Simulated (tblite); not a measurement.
# C5H10O (3-pentanone): GFN1-xTB

Aim: the electronic atomisation energy of C5H10O (3-pentanone) at GFN1-xTB, from 4 runs. 

The calculation is run with tblite 0.8.0.

13 further runs of the same task are left out: 13 set aside as unsound or not needed.

## Step 1: The structure to begin with

C5H10O has 16 atoms, charge 0, and is taken as a singlet. As SMILES, `CCC(=O)CC`. The shape is that of a PBE0-D4/def2-TZVP optimisation. This is one conformer, not always the lowest.

Bond lengths: C1–C2 1.514 Å, C2–C3 1.512 Å, C3–O4 1.206 Å, C3–C5 1.512 Å, C5–C6 1.514 Å, C1–H7 1.091 Å, C1–H8 1.091 Å, C1–H9 1.092 Å, C2–H10 1.097 Å, C2–H11 1.097 Å, C5–H12 1.097 Å, C5–H13 1.097 Å, C6–H14 1.091 Å, C6–H15 1.092 Å, C6–H16 1.091 Å. Some angles: C1–C2–C3 113.7°, C2–C3–O4 121.9°, C2–C3–C5 116.2°, O4–C3–C5 121.9°, C3–C5–C6 113.7°, C1–C2–H10 111.3°, C1–C2–H11 111.3°, C3–C2–H10 107.5°, C3–C2–H11 107.6°, C2–C1–H7 110.9°.

## Step 2: Energy and gradient at GFN1-xTB

run.py reads:

```python
import json
import numpy as np
from tblite.interface import Calculator
from tblite.interface import symbols_to_numbers

geometry = """
C     -2.246120    -1.111570    -0.497920
C     -0.813390    -0.753360    -0.829310
C     -0.131460     0.076180     0.234790
O     -0.698810     0.405660     1.247000
C      1.301850     0.469420    -0.041720
C      1.930830     1.294940     1.059990
H     -2.300610    -1.680760     0.431140
H     -2.850420    -0.213780    -0.360250
H     -2.691090    -1.708820    -1.295960
H     -0.204480    -1.651680    -0.988960
H     -0.748960    -0.198670    -1.773420
H      1.319190     1.003540    -0.999660
H      1.868880    -0.451830    -0.223250
H      1.373650     2.218890     1.221120
H      2.962200     1.551960     0.811390
H      1.928750     0.749880     2.005000
"""
lines = [l.split() for l in geometry.strip().splitlines()]
symbols = [l[0] for l in lines]
numbers = np.array(symbols_to_numbers(symbols))
positions = np.array([l[1:4] for l in lines], float) / 0.52917721

calc = Calculator("GFN1-xTB", numbers, positions, charge=0, uhf=0)
calc.set("verbosity", 0)
calc.set("accuracy", 0.1)
calc.add("spin-polarization", 1.0)
res = calc.singlepoint()

print(f"E(total): {res.get('energy') * 627.5095:.8f} kcal/mol")
eps = np.atleast_2d(res.get("orbital-energies")) * 27.211386
occ = np.atleast_2d(res.get("orbital-occupations"))
filled = occ.sum(axis=0) if eps.shape[0] == 1 else occ[0]
homo = np.nonzero(filled > 0.5)[0].max()
print(f"HOMO {eps[0, homo]:.4f} eV")
if homo + 1 < eps.shape[1]:
    print(f"LUMO {eps[0, homo + 1]:.4f} eV, gap {eps[0, homo + 1] - eps[0, homo]:.4f} eV")
mu = res.get("dipole") * 2.541746
print(f"|mu|: {np.linalg.norm(mu):.4f} D, components " + " ".join(f"{c:.4f}" for c in mu))
q = res.get("charges")
g = res.get("gradient")
print("atom     charge      dE/dx        dE/dy        dE/dz   (Eh/bohr)")
for i, s in enumerate(symbols):
    print(f"{s:<2}{i + 1:<3} {q[i]:9.4f} {g[i, 0]:12.7f} {g[i, 1]:12.7f} {g[i, 2]:12.7f}")
print(f"gradient norm {np.linalg.norm(g):.6f} Eh/bohr")
out = {k: np.asarray(res.get(k)).tolist() for k in ("energy", "gradient", "charges", "dipole", "orbital-energies", "orbital-occupations")}
out.update(symbols=symbols, positions=(positions * 0.529177210903).tolist())
json.dump(out, open("results.json", "w"))
```

Run with:

```console
$ python run.py
```

The program printed:

```text
E(total): -12970.07285354 kcal/mol
HOMO -11.9052 eV
LUMO -7.4614 eV, gap 4.4437 eV
|mu|: 3.9831 D, components 1.8735 -1.0880 -3.3424
atom     charge      dE/dx        dE/dy        dE/dz   (Eh/bohr)
C 1     -0.0701    0.0077565    0.0008981   -0.0036878
C 2     -0.0795   -0.0112533    0.0010940    0.0098612
C 3      0.3954    0.0070787   -0.0041099   -0.0126296
O 4     -0.4905   -0.0016211    0.0009421    0.0028923
C 5     -0.0795   -0.0017941    0.0064828    0.0134063
C 6     -0.0701   -0.0016457   -0.0044535   -0.0072074
H 7      0.0428   -0.0016885    0.0003072    0.0001286
H 8      0.0427   -0.0012377   -0.0008959    0.0007867
H 9      0.0272   -0.0013842   -0.0006909   -0.0003271
H 10     0.0423    0.0016021    0.0010653   -0.0016843
H 11     0.0421    0.0023286   -0.0008510   -0.0006376
H 12     0.0423    0.0001583   -0.0020929   -0.0014625
H 13     0.0421   -0.0005702   -0.0001659   -0.0024886
H 14     0.0428    0.0007598    0.0002305    0.0015254
H 15     0.0272    0.0012102    0.0007952    0.0006412
H 16     0.0427    0.0003005    0.0014450    0.0008832
gradient norm 0.029674 Eh/bohr
```

Run time: 0.12 s. Hardware: 1 thread of Arm Neoverse V2, shared host.

## Step 3: The C atom: a single-point energy at GFN1-xTB

xtb_job.py reads:

```python
"""GFN1-xTB single point with ASE"""
import json
import numpy as np
from ase import Atom, Atoms
from tblite.ase import TBLite
from ase.units import Debye

atoms = Atoms([
    Atom("C", (0.000000, 0.000000, 0.000000)),
])
start = atoms.get_positions()

atoms.calc = TBLite(
    method="GFN1-xTB",
    multiplicity=3,
    accuracy=0.1,
    spin_polarization=1.0,
)
print(f"E: {atoms.get_potential_energy():.6f} eV")
print(f"Dipole: {np.linalg.norm(atoms.get_dipole_moment()) / Debye:.4f} D")
print("Charges:", np.round(atoms.get_charges(), 4))
json.dump(dict(energy=atoms.get_potential_energy(), forces=atoms.get_forces().tolist(), dipole=atoms.get_dipole_moment().tolist(), charges=atoms.get_charges().tolist(),
               symbols=atoms.get_chemical_symbols(), start=start.tolist(), final=atoms.positions.tolist()), open("results.json", "w"))
```

Run the same way, it converges to -1.78467 Eh (log not shown).

## Step 4: The H atom: a single-point energy at GFN1-xTB

start.xyz reads:

```xyz
1
start geometry
H      0.000000     0.000000     0.000000
```

script.py reads:

```python
import json
import numpy as np
from tblite.interface import Calculator
from tblite.interface import symbols_to_numbers

symbols = list(map(str, np.loadtxt("start.xyz", skiprows=2, usecols=0, dtype=str, ndmin=1)))
numbers = np.array(symbols_to_numbers(symbols))
positions = np.loadtxt("start.xyz", skiprows=2, usecols=(1, 2, 3), ndmin=2) / 0.5291772

calculator = Calculator("GFN1-xTB", numbers, positions, charge=0, uhf=1)
calculator.set("verbosity", 0)
calculator.set("accuracy", 0.1)
calculator.add("spin-polarization", 1.0)
res = calculator.singlepoint()

print(f"E(total): {res.get('energy') * 27.211386:.8f} eV")
eps = np.atleast_2d(res.get("orbital-energies")) * 27.211386
occ = np.atleast_2d(res.get("orbital-occupations"))
filled = occ.sum(axis=0) if eps.shape[0] == 1 else occ[0]
homo = np.nonzero(filled > 0.5)[0].max()
print("  MO   occupation   energy/eV")
for i in range(max(0, homo - 4), min(eps.shape[1], homo + 5)):
    print(f"{i + 1:4d} {filled[i]:10.4f} {eps[0, i]:12.4f}")
mu = res.get("dipole") * 2.541746
print(f"Dipole moment: {np.linalg.norm(mu):.4f} D, components " + " ".join(f"{c:.4f}" for c in mu))
q = res.get("charges")
print("Charges:", " ".join(f"{s}{i + 1}={c:+.4f}" for i, (s, c) in enumerate(zip(symbols, q))))
out = {k: np.asarray(res.get(k)).tolist() for k in ("energy", "gradient", "charges", "dipole", "orbital-energies", "orbital-occupations")}
out.update(symbols=symbols, positions=(positions * 0.529177210903).tolist())
json.dump(out, open("results.json", "w"))
```

Run the same way, it converges to -0.43724 Eh (log not shown).

## Step 5: The O atom: the energy at GFN1-xTB

job.py reads:

```python
import json
import numpy as np
from tblite.interface import Calculator

symbols = ["O"]
numbers = np.array([8])
positions = np.array([
    [0.000000, 0.000000, 0.000000],
]) / 0.5291772

xtb = Calculator("GFN1-xTB", numbers, positions, charge=0, uhf=2)
xtb.set("verbosity", 0)
xtb.set("accuracy", 0.1)
xtb.add("spin-polarization", 1.0)
wfn = xtb.singlepoint()

print(f"Total energy: {wfn.get('energy'):.8f} Eh")
eps = np.atleast_2d(wfn.get("orbital-energies")) * 27.211386
occ = np.atleast_2d(wfn.get("orbital-occupations"))
filled = occ.sum(axis=0) if eps.shape[0] == 1 else occ[0]
homo = np.nonzero(filled > 0.5)[0].max()
print(f"HOMO {eps[0, homo]:.4f} eV")
if homo + 1 < eps.shape[1]:
    print(f"LUMO {eps[0, homo + 1]:.4f} eV, gap {eps[0, homo + 1] - eps[0, homo]:.4f} eV")
mu = wfn.get("dipole") * 2.541746
print(f"Dipole moment: {np.linalg.norm(mu):.4f} D, components " + " ".join(f"{c:.4f}" for c in mu))
q = wfn.get("charges")
print("Charges:", " ".join(f"{s}{i + 1}={c:+.4f}" for i, (s, c) in enumerate(zip(symbols, q))))
out = {k: np.asarray(wfn.get(k)).tolist() for k in ("energy", "gradient", "charges", "dipole", "orbital-energies", "orbital-occupations")}
out.update(symbols=symbols, positions=(positions * 0.529177210903).tolist())
json.dump(out, open("results.json", "w"))
```

Run with:

```console
$ python job.py
```

The program printed:

```text
Total energy: -4.40653820 Eh
HOMO -19.4022 eV
Dipole moment: 0.0000 D, components 0.0000 0.0000 0.0000
Charges: O1=+0.0000
```

Wall time 0.1 s (1 thread of Arm Neoverse V2, shared host).

## Step 6: What came out

At GFN1-xTB:

```
                                     quantity         value
                       molecule: total energy  -20.66913 Eh
                      molecule: dipole moment        3.98 D
                        molecule: HOMO energy     -11.91 eV
                        molecule: LUMO energy      -7.46 eV
                      molecule: HOMO–LUMO gap       4.44 eV
           molecule: largest force on an atom    0.774 eV/Å
                         C atom: total energy   -1.78467 Eh
                        C atom: dipole moment        0.00 D
             C atom: largest force on an atom    0.000 eV/Å
                         H atom: total energy   -0.43724 Eh
                        H atom: dipole moment        0.00 D
H atom: HOMO energy (as the program lists it)     -12.87 eV
             H atom: largest force on an atom    0.000 eV/Å
                         O atom: total energy   -4.40654 Eh
                        O atom: dipole moment        0.00 D
O atom: HOMO energy (as the program lists it)     -19.40 eV
             O atom: largest force on an atom    0.000 eV/Å
                electronic atomisation energy     80.731 eV
```

**Reading.** Taking the molecule apart into free atoms costs 80.73 eV (1862 kcal/mol), before zero-point energy and without spin-orbit coupling. The largest force (molecule) is 0.77 eV/Å: the shape isn't a stationary point for this species at this level. Tight-binding and semi-empirical models aren't fitted to free atoms, so this value can be far from the true one. Mulliken charges (molecule) run from -0.49 on O4 to +0.40 on C3.
